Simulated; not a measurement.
# GeAt2 (GeI2-type): from the first guess to the electronic structure, part 3 of 4

What volume does GeAt2 (GeI2-type) take, and is it a metal or an insulator at this level? The pressure is brought towards zero step by step, and the electronic structure follows. The start comes from a prototype table, not from a measured structure.

DFT PBEsol, scalar-relativistic, plane waves, PAW. The steps go on from the part before.

## Step 7: Next volume: 36.664 Å³/atom, shape and atoms relaxed (PBEsol, 6×6×4 mesh)

File input.yaml:

```yaml
crystal:
  lattice:
    - [4.2518934095, 0.0, 0.0]
    - [-2.1259467047, 3.6822477068, 0.0]
    - [0.0, 0.0, 7.0253853439]
  atoms:
    - { symbol: Ge, position: [0.0, 0.0, 0.0] }
    - { symbol: At, position: [0.3333333333, 0.6666666667, 0.2572719324] }
    - { symbol: At, position: [0.6666666667, 0.3333333333, 0.7427280676] }
basis:
  ecutwfc: 600
  ecutrho_ratio: 5
kpoints:
  mp_grid: { grid: [6, 6, 4] }
hamiltonian:
  xc: pbesol
scf:
  occupations: { method: gaussian, width: 0.05 }
output:
  forces: true
  stress: true
  eigenvalues: true
relax:
  f_tol: 0.01
  max_steps: 40
  cell: { stress_tol: 0.1, fix: [volume] }
```

The program printed:

```text
Warning: basis.ecutwfc = 600 eV is below the records' recommended 620 eV, and the density's cutoff is lower with it unless basis.ecutrho_ratio is high enough to keep the records' density cutoff: compare with a run at a higher cutoff
Warning: RAYON_NUM_THREADS=4 ignored (pool sized by the plan → 4); use --threads N
[... 7 set-up lines as earlier in the session ...]
Crystal: 3 atoms, lattice volume = 109.993 Å³
Basis set: ecut = 600 eV, 3695 PW (Γ), exchange–correlation on 80×80×128 points (8 copies of the dense FFT grid, shifted against one another)
Bands: 39, of which v1, the nominal top of the filled ones, is band 32 counted from 1 (31 counted from 0)
[... 2 set-up lines as earlier in the session ...]
k-points: 24 of 144
[... 10 set-up lines as earlier in the session ...]
SCF iter   1: F=—  HF=-39438.707364 eV  |F-HF|=—  |Δ(HF+E_count)|=         —  Δρ=1.29e-2  dr2=6.11e-1  ethr=3.10e-3  ⟨swp⟩=6.9  Hψ=3630  notcnv=0
preconditioner: auto → Resta (q_TF=auto, 2.493 Å⁻¹)  ε∞=3.0  [insulator: Δε(μ)=0.933 eV  Ē_g=10.601 eV  σ=0.050 eV  W_gap=1.00  n_scr=34 (ndim 8)  ℏωp=15.0 eV  f_vac=0.101  D(μ)=0.00/eV (n_scr^D=0)  ε∞_Penn≈3.0]
SCF iter   2: F=—  HF=-39438.588343 eV  |F-HF|=—  |Δ(HF+E_count)|=   1.19e-1  Δρ=5.20e-3  dr2=2.14e-2  ethr=9.55e-4  ⟨swp⟩=3.0  Hψ=1375  notcnv=0  defer=58
SCF iter   3: F=—  HF=-39438.587250 eV  |F-HF|=—  |Δ(HF+E_count)|=   1.09e-3  Δρ=2.86e-3  dr2=6.37e-3  ethr=3.35e-5  ⟨swp⟩=2.0  Hψ=1161  notcnv=0  defer=58
SCF iter   4: F=—  HF=-39438.587793 eV  |F-HF|=—  |Δ(HF+E_count)|=   5.43e-4  Δρ=6.34e-4  dr2=3.23e-4  ethr=9.96e-6  ⟨swp⟩=2.0  Hψ=1022  notcnv=0  defer=58
SCF iter   5: F=—  HF=-39438.587692 eV  |F-HF|=—  |Δ(HF+E_count)|=   1.01e-4  Δρ=1.61e-4  dr2=2.19e-5  ethr=5.04e-7  ⟨swp⟩=2.0  Hψ=1214  notcnv=0  defer=58
SCF iter   6: F=—  HF=-39438.587543 eV  |F-HF|=—  |Δ(HF+E_count)|=   1.50e-4  Δρ=5.03e-5  dr2=2.87e-6  ethr=3.43e-8  ⟨swp⟩=2.0  Hψ=1235  notcnv=0  defer=58
SCF iter   7: F=—  HF=-39438.587547 eV  |F-HF|=—  |Δ(HF+E_count)|=   3.60e-6  Δρ=1.08e-5  dr2=1.93e-7  ethr=4.48e-9  ⟨swp⟩=2.5  Hψ=1289  notcnv=0  defer=58
SCF iter   8: F=-39438.587547 eV  HF=-39438.587547 eV  |F-HF|=1.59e-8  |Δ(HF+E_count)|=   3.82e-7  Δρ=2.23e-6  dr2=8.08e-9  ethr=1.56e-10  ⟨swp⟩=12.1  Hψ=4275  notcnv=0
SCF 1 converged in 8 iterations: F = -39438.587547 eV  dr2 = 8.08e-9
relax step   1: F+E_penalty+E_count = -39438.58754694 eV  Δ(F+E_penalty+E_count) = +0.000e0 eV  max|allowed force component| = 4.622e-2 eV/Å  Δτ_max = 0.0000 Å  P = +0.351 GPa  Ω = 109.993 Å³  fix = [volume]  reactions: volume +0.351 GPa  (8 SCF iters, dr2 threshold 1.00e-7 eV, accepted)
[... 11 lines left out ...]
relax step   2: F+E_penalty+E_count = -39438.58972749 eV  Δ(F+E_penalty+E_count) = -2.181e-3 eV  max|allowed force component| = 1.908e-2 eV/Å  Δτ_max = 0.0188 Å  P = +0.080 GPa  Ω = 109.993 Å³  energy of the carried Pulay correction = -3.783e-18 eV  fix = [volume]  reactions: volume +0.080 GPa  (5 SCF iters, dr2 threshold 1.59e-7 eV, accepted)
[... 8 lines left out ...]
relax step   3: F+E_penalty+E_count = -39438.59028180 eV  Δ(F+E_penalty+E_count) = -5.543e-4 eV  max|allowed force component| = 2.504e-3 eV/Å  Δτ_max = 0.0003 Å  P = +0.074 GPa  Ω = 109.993 Å³  energy of the carried Pulay correction = +7.566e-18 eV  fix = [volume]  reactions: volume +0.074 GPa  (4 SCF iters, dr2 threshold 6.77e-8 eV, accepted)
[... 9 lines left out ...]
relax step   4: F+E_penalty+E_count = -39438.59040199 eV  Δ(F+E_penalty+E_count) = -1.202e-4 eV  max|allowed force component| = 2.503e-3 eV/Å  Δτ_max = 0.0000 Å  P = +0.077 GPa  Ω = 109.993 Å³  fix = [volume]  reactions: volume +0.077 GPa  stress off target by 2.25e-2 GPa on what of the cell is left free  SCF on the basis re-selected at this cell (its energy is not comparable with the rows above)  (5 SCF iters)
basis re-selected at this cell: Δ(F+E_penalty+E_count) = -1.202e-4 eV, ΔP = +0.003 GPa vs the last step (what re-selecting the basis moved, of the pressure what is left beyond the Pulay correction that the steps carried, after the strain that the cell walked since its last selection, with what the two solves' SCF thresholds leave and, on support functions, any second-order correction that the steps lacked; it is no measure of the basis error at this ecutwfc). This SCF's stress stands 2.25e-2 GPa from its target on what of the cell is left free (relax.cell.stress_tol is 1.00e-1 GPa) and its largest allowed force component is 2.50e-3 eV/Å (relax.f_tol is 1.00e-2 eV/Å): within both
SCF converged after 5 iterations
Free energy (F): -39438.590402 eV
Harris-Foulkes:  -39438.590402 eV  (|F-HF|=1.46e-11)
Internal energy: -39438.590402 eV  (E = F + TS)
E sigma→0 (E₀):  -39438.590402 eV
Fermi energy:    8.523678 eV
--- Per-component energies (eV) ---
  E_band       = -2575.776712
  E_kinetic    = 1856.446149
  E_local      = -18900.162819  (includes V_loc(G=0)·N_el)
  E_nonlocal   = 4438.754911
  E_hartree    = 6418.503603
  E_xc         = -588.965194
  E_vxc        = -668.583069  (∫ρ·V_xc dr)
  E_paw        = -24081.179405  (= ΣΔE_a)
  E_vpaw       = -2139.238885  (= ΣTr[D̂ρ^β])
  E_aug_tail   = -0.000084  (compensation charges beyond the density's cutoff)
  E_ewald      = -8583.726094
  E_core_change = 1.738532  (= ΣΔE_core)
  E_smearing   = -0.000000  (= −TS)
  E_closure    = -0.000000  (closes the sum)
  Σ components = -39438.590402   (vs F -39438.590402, Δ=0.00e0)
--- Forces (eV/Å), atoms counted from 1 ---
  atom   1  Ge    -0.00000000     0.00000000     0.00000000
  atom   2  At    -0.00000000    -0.00000000    -0.00250279
  atom   3  At     0.00000000     0.00000000     0.00250279
  max |Σ_I F_I| component: 1.85e-17 eV/Å
--- Stress (GPa, compression-positive) ---
        0.088505      -0.000000       0.000000
       -0.000000       0.088505      -0.000000
        0.000000      -0.000000       0.054825
  P = ⅓ Tr σ = 0.0773 GPa (0.773 kbar)
--- Band table (eV; the first three rows and the last of 24) ---
  k-point 0: bands = ["-172.9542", "-172.9542", "-103.2602", "-103.2602", "-103.2493", "-103.2493", "-103.2493", "-103.2493", "-26.3013", "-26.3002", "-26.3001", "-26.3001", "-26.2969", "-26.2969", "-26.2891", "-26.2891", "-26.2889", "-26.2889", "-16.4385", "-16.4385", "-16.4360", "-16.4339", "-16.4339", "-7.0276", "-6.4172", "0.3697", "6.2976", "6.8445", "6.8521", "6.8521", "6.9753", "6.9753", "9.7116", "10.4012", "10.4012", "13.3868", "14.6100", "14.6928", "15.3345"]
[... 3 lines left out ...]
--- Relaxed structure (3 steps of the walk, 3 accepted, 1 SCFs on fresh bases) ---
  F+E_penalty+E_count = -39438.59040199 eV   max|allowed force component| = 2.503e-3 eV/Å   (the final SCF, on the basis selected at the relaxed cell)
  cell:  # Å, volume = 109.9931 Å³
    - [4.281954313789539, -2.907181092055536e-11, -1.4812207059655433e-33]
    - [-2.140977156869593, 3.7082812136006393, -1.2328892777814445e-33]
    - [-2.4474146542913834e-33, -3.765253314294436e-33, 6.927089982935283]
  atoms:
    - { symbol: Ge, position: [-6.204193633266324e-35, -5.811456292432736e-36, 2.0590230357872116e-84] }
    - { symbol: At, position: [0.33333333333333337, 0.6666666666666667, 0.2600009132544444] }
    - { symbol: At, position: [0.6666666666666666, 0.33333333333333337, 0.7399990867455557] }
```

Wall time 12 s (4 threads of an x86-64 CPU, shared host); peak memory 0.64 GiB.

Relaxation path:

| step | energy from step 1 (meV/atom) | largest force component (eV/Å) | pressure (GPa) | volume (Å³/atom) |
| --- | --- | --- | --- | --- |
| 1 | 0.0 | 0.046 | 0.35 | 36.664 |
| 2 | -0.7 | 0.019 | 0.08 | 36.664 |
| 3 | -0.9 | 0.003 | 0.07 | 36.664 |
| 4 | -1.0 | 0.003 | 0.08 | 36.664 |

Step 1 is the start. Step 4 repeats the geometry before it on a plane-wave basis chosen anew for the final cell, which leaves the energy as it was.

In short: volume 36.664 Å³/atom, pressure 0.08 GPa, mesh gap 1.10 eV.

## Step 8: The same volume again, shape and atoms relaxed

File input.yaml:

```yaml
crystal:
  lattice:
    - [4.2819543138, 0.0, 0.0]
    - [-2.1409771569, 3.7082812136, 0.0]
    - [0.0, 0.0, 6.9270899829]
  atoms:
    - { symbol: Ge, position: [0.0, 0.0, 0.0] }
    - { symbol: At, position: [0.3333333333, 0.6666666667, 0.2600009133] }
    - { symbol: At, position: [0.6666666667, 0.3333333333, 0.7399990867] }
basis:
  ecutwfc: 600
  ecutrho_ratio: 5
kpoints:
  mp_grid: { grid: [6, 6, 4] }
hamiltonian:
  xc: pbesol
scf:
  occupations: { method: gaussian, width: 0.05 }
output:
  forces: true
  stress: true
  eigenvalues: true
relax:
  f_tol: 0.01
  max_steps: 40
  cell: { stress_tol: 0.1, fix: [volume] }
```

The program printed:

```text
Warning: basis.ecutwfc = 600 eV is below the records' recommended 620 eV, and the density's cutoff is lower with it unless basis.ecutrho_ratio is high enough to keep the records' density cutoff: compare with a run at a higher cutoff
Warning: RAYON_NUM_THREADS=4 ignored (pool sized by the plan → 4); use --threads N
[... 7 set-up lines as earlier in the session ...]
Crystal: 3 atoms, lattice volume = 109.993 Å³
Basis set: ecut = 600 eV, 3693 PW (Γ), exchange–correlation on 80×80×128 points (8 copies of the dense FFT grid, shifted against one another)
Bands: 39, of which v1, the nominal top of the filled ones, is band 32 counted from 1 (31 counted from 0)
[... 2 set-up lines as earlier in the session ...]
k-points: 24 of 144
[... 10 set-up lines as earlier in the session ...]
SCF iter   1: F=—  HF=-39438.701883 eV  |F-HF|=—  |Δ(HF+E_count)|=         —  Δρ=1.27e-2  dr2=5.69e-1  ethr=3.10e-3  ⟨swp⟩=6.8  Hψ=3639  notcnv=0
preconditioner: auto → Resta (q_TF=auto, 2.493 Å⁻¹)  ε∞=3.0  [insulator: Δε(μ)=0.914 eV  Ē_g=10.581 eV  σ=0.050 eV  W_gap=1.00  n_scr=34 (ndim 8)  ℏωp=15.0 eV  f_vac=0.093  D(μ)=0.00/eV (n_scr^D=0)  ε∞_Penn≈3.0]
SCF iter   2: F=—  HF=-39438.591066 eV  |F-HF|=—  |Δ(HF+E_count)|=   1.11e-1  Δρ=5.19e-3  dr2=2.15e-2  ethr=8.89e-4  ⟨swp⟩=3.0  Hψ=1371  notcnv=0  defer=60
SCF iter   3: F=—  HF=-39438.590050 eV  |F-HF|=—  |Δ(HF+E_count)|=   1.02e-3  Δρ=2.83e-3  dr2=6.24e-3  ethr=3.37e-5  ⟨swp⟩=2.0  Hψ=1154  notcnv=0  defer=60
SCF iter   4: F=—  HF=-39438.590644 eV  |F-HF|=—  |Δ(HF+E_count)|=   5.95e-4  Δρ=6.33e-4  dr2=3.17e-4  ethr=9.75e-6  ⟨swp⟩=2.0  Hψ=1024  notcnv=0  defer=60
SCF iter   5: F=—  HF=-39438.590538 eV  |F-HF|=—  |Δ(HF+E_count)|=   1.06e-4  Δρ=1.62e-4  dr2=2.18e-5  ethr=4.95e-7  ⟨swp⟩=2.0  Hψ=1212  notcnv=0  defer=60
SCF iter   6: F=—  HF=-39438.590398 eV  |F-HF|=—  |Δ(HF+E_count)|=   1.40e-4  Δρ=4.90e-5  dr2=2.80e-6  ethr=3.41e-8  ⟨swp⟩=2.0  Hψ=1221  notcnv=0  defer=60
SCF iter   7: F=—  HF=-39438.590402 eV  |F-HF|=—  |Δ(HF+E_count)|=   3.45e-6  Δρ=1.08e-5  dr2=1.95e-7  ethr=4.38e-9  ⟨swp⟩=2.5  Hψ=1293  notcnv=0  defer=60
SCF iter   8: F=-39438.590402 eV  HF=-39438.590402 eV  |F-HF|=1.42e-8  |Δ(HF+E_count)|=   3.78e-7  Δρ=2.14e-6  dr2=7.66e-9  ethr=1.56e-10  ⟨swp⟩=12.1  Hψ=4284  notcnv=0
SCF 1 converged in 8 iterations: F = -39438.590402 eV  dr2 = 7.66e-9
relax step   1: F+E_penalty+E_count = -39438.59040198 eV  Δ(F+E_penalty+E_count) = +0.000e0 eV  max|allowed force component| = 2.504e-3 eV/Å  Δτ_max = 0.0000 Å  P = +0.077 GPa  Ω = 109.993 Å³  fix = [volume]  reactions: volume +0.077 GPa  (8 SCF iters, dr2 threshold 1.00e-7 eV, accepted)
Initial density: handed on by an earlier stage of this run
Initial wavefunctions: pseudopotential atomic-orbital guess (no wavefunctions were taken with the density)
iter 1 solved again at ethr=1.68e-7 eV; its pass at ethr=3.10e-3 eV (dr2=1.08e-4 eV) is discarded
SCF iter   1: F=—  HF=-39438.590555 eV  |F-HF|=—  |Δ(HF+E_count)|=         —  Δρ=2.20e-6  dr2=7.55e-9  ethr=1.68e-7  ⟨swp⟩=4.0  Hψ=6265  notcnv=0
eigensolver tolerance schedule: the retry pair's looser diagonalisation over-reported the residual by 14273.70 of it (diagonalisation noise at 3.46 of the residual, at the tolerance the schedule requests for it); recorded, not acted on — ethr = c·dr2/N_el stays at c = 1.0e-1
preconditioner: auto → Resta (q_TF=auto, 2.493 Å⁻¹)  ε∞=3.0  [insulator: Δε(μ)=1.100 eV  Ē_g=10.635 eV  σ=0.050 eV  W_gap=1.00  n_scr=34 (ndim 8)  ℏωp=15.0 eV  f_vac=0.103  D(μ)=0.00/eV (n_scr^D=0)  ε∞_Penn≈3.0]
SCF iter   2: F=—  HF=-39438.590402 eV  |F-HF|=—  |Δ(HF+E_count)|=   1.53e-4  Δρ=1.51e-6  dr2=4.11e-9  ethr=1.18e-11  ⟨swp⟩=4.0  Hψ=2574  notcnv=0
SCF iter   3: F=—  HF=-39438.590402 eV  |F-HF|=—  |Δ(HF+E_count)|=   7.29e-9  Δρ=6.31e-7  dr2=8.62e-10  ethr=6.43e-12  ⟨swp⟩=2.0  Hψ=1120  notcnv=0
SCF iter   4: F=-39438.590402 eV  HF=-39438.590402 eV  |F-HF|=1.46e-11  |Δ(HF+E_count)|=   1.50e-9  Δρ=3.53e-7  dr2=9.11e-11  ethr=1.00e-12  ⟨swp⟩=5.2  Hψ=4078  notcnv=0
SCF 2 converged in 4 iterations: F = -39438.590402 eV  dr2 = 9.11e-11
relax step   2: F+E_penalty+E_count = -39438.59040199 eV  Δ(F+E_penalty+E_count) = -2.714e-9 eV  max|allowed force component| = 2.499e-3 eV/Å  Δτ_max = 0.0000 Å  P = +0.077 GPa  Ω = 109.993 Å³  fix = [volume]  reactions: volume +0.077 GPa  stress off target by 2.25e-2 GPa on what of the cell is left free  SCF on the basis re-selected at this cell (its energy is not comparable with the rows above)  (4 SCF iters)
basis re-selected at this cell: Δ(F+E_penalty+E_count) = -2.714e-9 eV, ΔP = +0.000 GPa vs the last step (what re-selecting the basis moved, of the pressure what is left beyond the Pulay correction that the steps carried, after the strain that the cell walked since its last selection, with what the two solves' SCF thresholds leave and, on support functions, any second-order correction that the steps lacked; it is no measure of the basis error at this ecutwfc). This SCF's stress stands 2.25e-2 GPa from its target on what of the cell is left free (relax.cell.stress_tol is 1.00e-1 GPa) and its largest allowed force component is 2.50e-3 eV/Å (relax.f_tol is 1.00e-2 eV/Å): within both
SCF converged after 4 iterations
Free energy (F): -39438.590402 eV
Harris-Foulkes:  -39438.590402 eV  (|F-HF|=1.46e-11)
Internal energy: -39438.590402 eV  (E = F + TS)
E sigma→0 (E₀):  -39438.590402 eV
Fermi energy:    8.523679 eV
--- Per-component energies (eV) ---
  E_band       = -2575.776541
  E_kinetic    = 1856.446164
  E_local      = -18900.162732  (includes V_loc(G=0)·N_el)
  E_nonlocal   = 4438.754797
  E_hartree    = 6418.503586
  E_xc         = -588.965203
  E_vxc        = -668.583081  (∫ρ·V_xc dr)
  E_paw        = -24081.179367  (= ΣΔE_a)
  E_vpaw       = -2139.238890  (= ΣTr[D̂ρ^β])
  E_aug_tail   = -0.000084  (compensation charges beyond the density's cutoff)
  E_ewald      = -8583.726095
  E_core_change = 1.738532  (= ΣΔE_core)
  E_smearing   = -0.000000  (= −TS)
  E_closure    = -0.000000  (closes the sum)
  Σ components = -39438.590402   (vs F -39438.590402, Δ=0.00e0)
--- Forces (eV/Å), atoms counted from 1 ---
  atom   1  Ge    -0.00000000     0.00000000     0.00000000
  atom   2  At    -0.00000000     0.00000000    -0.00249928
  atom   3  At     0.00000000    -0.00000000     0.00249928
  max |Σ_I F_I| component: 1.05e-30 eV/Å
--- Stress (GPa, compression-positive) ---
        0.088516      -0.000000       0.000000
       -0.000000       0.088516      -0.000000
        0.000000      -0.000000       0.054840
  P = ⅓ Tr σ = 0.0773 GPa (0.773 kbar)
--- Band table (eV; the first three rows and the last of 24) ---
  k-point 0: bands = ["-172.9542", "-172.9542", "-103.2602", "-103.2602", "-103.2493", "-103.2493", "-103.2493", "-103.2493", "-26.3013", "-26.3002", "-26.3001", "-26.3001", "-26.2969", "-26.2969", "-26.2890", "-26.2890", "-26.2889", "-26.2889", "-16.4385", "-16.4385", "-16.4360", "-16.4339", "-16.4339", "-7.0276", "-6.4172", "0.3697", "6.2976", "6.8445", "6.8521", "6.8521", "6.9753", "6.9753", "9.7116", "10.4012", "10.4012", "13.3868", "14.6100", "14.6928", "15.3345"]
  k-point 1: bands = ["-172.9542", "-172.9542", "-103.2602", "-103.2602", "-103.2493", "-103.2493", "-103.2493", "-103.2493", "-26.3011", "-26.3003", "-26.2998", "-26.2998", "-26.2973", "-26.2973", "-26.2892", "-26.2892", "-26.2887", "-26.2887", "-16.4385", "-16.4385", "-16.4360", "-16.4339", "-16.4339", "-6.9569", "-6.5091", "0.4912", "5.6376", "6.7622", "6.7622", "7.0998", "7.0998", "7.4973", "9.4159", "10.2908", "10.2908", "13.6254", "14.4338", "15.0499", "15.0499"]
  k-point 2: bands = ["-172.9542", "-172.9542", "-103.2602", "-103.2602", "-103.2493", "-103.2493", "-103.2493", "-103.2493", "-26.3008", "-26.3007", "-26.2993", "-26.2993", "-26.2979", "-26.2979", "-26.2892", "-26.2892", "-26.2886", "-26.2886", "-16.4385", "-16.4385", "-16.4360", "-16.4339", "-16.4339", "-6.8320", "-6.6548", "0.6211", "5.2395", "6.7150", "6.7150", "7.1833", "7.1833", "7.9588", "9.0717", "10.1831", "10.1831", "13.4780", "14.8566", "14.8566", "15.5374"]
  k-point 23: bands = ["-172.9542", "-172.9542", "-103.2602", "-103.2602", "-103.2493", "-103.2493", "-103.2493", "-103.2493", "-26.3008", "-26.3008", "-26.2999", "-26.2988", "-26.2971", "-26.2971", "-26.2871", "-26.2871", "-26.2869", "-26.2869", "-16.4403", "-16.4403", "-16.4347", "-16.4331", "-16.4331", "-6.3000", "-6.3000", "0.1029", "3.9929", "3.9929", "4.3418", "6.8472", "6.8472", "7.7203", "10.3546", "10.3546", "11.1409", "14.8683", "15.1986", "15.1986", "15.7149"]
--- Relaxed structure (1 steps of the walk, 1 accepted, 1 SCFs on fresh bases) ---
  F+E_penalty+E_count = -39438.59040199 eV   max|allowed force component| = 2.499e-3 eV/Å   (the final SCF, on the basis selected at the relaxed cell)
  cell:  # Å, volume = 109.9931 Å³
    - [4.2819543138027925, 0.0, 0.0]
    - [-2.1409771569013962, 3.708281213597582, 0.0]
    - [0.0, 0.0, 6.9270899829]
  atoms:
    - { symbol: Ge, position: [0.0, 0.0, 0.0] }
    - { symbol: At, position: [0.33333333333333326, 0.6666666666666665, 0.2600009133] }
    - { symbol: At, position: [0.6666666666666666, 0.33333333333333326, 0.7399990866999999] }
```

It took 6.6 s on 4 threads of an x86-64 CPU, shared host; peak memory 0.63 GiB.

The steps of the relaxation:

| step | energy from step 1 (meV/atom) | largest force component (eV/Å) | pressure (GPa) | volume (Å³/atom) |
| --- | --- | --- | --- | --- |
| 1 | 0.0 | 0.003 | 0.08 | 36.664 |
| 2 | 0.0 | 0.002 | 0.08 | 36.664 |

Step 1 is the start. Step 2 repeats the geometry before it on a plane-wave basis chosen anew for the final cell, which leaves the energy as it was. The run keeps the 12 symmetry operations that it found, so it can't reach a distortion that breaks them.

Result: volume 36.664 Å³/atom, pressure 0.08 GPa, gap on the mesh 1.10 eV.

## Step 9: Next volume: 36.811 Å³/atom, shape and atoms relaxed

input.yaml: that of step 8 with these lines changed.

```diff
@@ -2,5 +2,5 @@
   lattice:
-    - [4.2819543138, 0.0, 0.0]
-    - [-2.1409771569, 3.7082812136, 0.0]
-    - [0.0, 0.0, 6.9270899829]
+    - [4.2876559907, 0.0, 0.0]
+    - [-2.1438279954, 3.7132190107, 0.0]
+    - [0.0, 0.0, 6.9363138153]
   atoms:
```

The program printed, cut to the lines that bear on the results:

```text
Warning: basis.ecutwfc = 600 eV is below the records' recommended 620 eV, and the density's cutoff is lower with it unless basis.ecutrho_ratio is high enough to keep the records' density cutoff: compare with a run at a higher cutoff
Warning: RAYON_NUM_THREADS=4 ignored (pool sized by the plan → 4); use --threads N
[...]
[... 4 set-up lines as earlier in the session ...]
[...]
  F+E_penalty+E_count = -39438.59053005 eV   max|allowed force component| = 3.292e-5 eV/Å   (the final SCF, on the basis selected at the relaxed cell)
  cell:  # Å, volume = 110.4331 Å³
    - [4.287589575928991, 2.8867117252768397e-11, 2.4578797316329357e-21]
    - [-2.1437947879894947, 3.713161493741421, -4.915759463245061e-21]
    - [3.976211052355677e-21, -6.886999564150989e-21, 6.936528704115647]
  atoms:
    - { symbol: Ge, position: [1.3063754391572995e-34, 1.096767885181923e-34, -8.336433068865213e-20] }
    - { symbol: At, position: [0.33333333333333326, 0.6666666666666667, 0.2593382214958507] }
    - { symbol: At, position: [0.6666666666666665, 0.33333333333333337, 0.7406617785041494] }
```

It took 12 s on 4 threads of an x86-64 CPU, shared host; peak memory 0.64 GiB.

Step by step:

| step | energy from step 1 (meV/atom) | largest force component (eV/Å) | pressure (GPa) | volume (Å³/atom) |
| --- | --- | --- | --- | --- |
| 1 | 0.0 | 0.021 | -0.05 | 36.811 |
| 2 | 0.0 | 0.011 | 0.05 | 36.811 |
| 3 | 0.0 | 0.000 | 0.01 | 36.811 |
| 4 | 0.0 | 0.000 | 0.01 | 36.811 |

Step 1 is the start. Step 4 repeats the geometry before it on a plane-wave basis chosen anew for the final cell, which leaves the energy as it was.

This gives: volume 36.811 Å³/atom, pressure 0.01 GPa, gap on the mesh 1.10 eV.

## Step 10: Pressure against volume so far

| step | level | mesh | relaxed | volume (Å³/atom) | pressure (GPa) |
| --- | --- | --- | --- | --- | --- |
| 2 | PBEsol | 6×6×4 | nothing | 41.387 | -2.14 |
| 3 | PBEsol | 6×6×4 | shape, atoms | 41.387 | -0.64 |
| 4 | PBEsol | 6×6×4 | shape, atoms | 41.211 | -0.61 |
| 5 | PBEsol | 6×6×4 | shape, atoms | 39.150 | -0.43 |
| 6 | PBEsol | 6×6×4 | shape, atoms | 37.193 | -0.11 |
| 7 | PBEsol | 6×6×4 | shape, atoms | 36.664 | 0.08 |
| 8 | PBEsol | 6×6×4 | shape, atoms | 36.664 | 0.08 |
| 9 | PBEsol | 6×6×4 | shape, atoms | 36.811 | 0.01 |

How the cell compares, before and after:

| cell as typed | before | after | change |
| --- | --- | --- | --- |
| a (Å) | 4.434 | 4.288 | -3.3 % |
| b (Å) | 4.434 | 4.288 | -3.3 % |
| c (Å) | 7.291 | 6.937 | -4.9 % |
| volume (Å³/atom) | 41.387 | 36.811 | -11.1 % |
| shortest distance (Å) | 3.143 | 3.060 | -2.6 % |
| space group | P-3m1 | P-3m1 | same |

(Continued in part 4 of 4.)
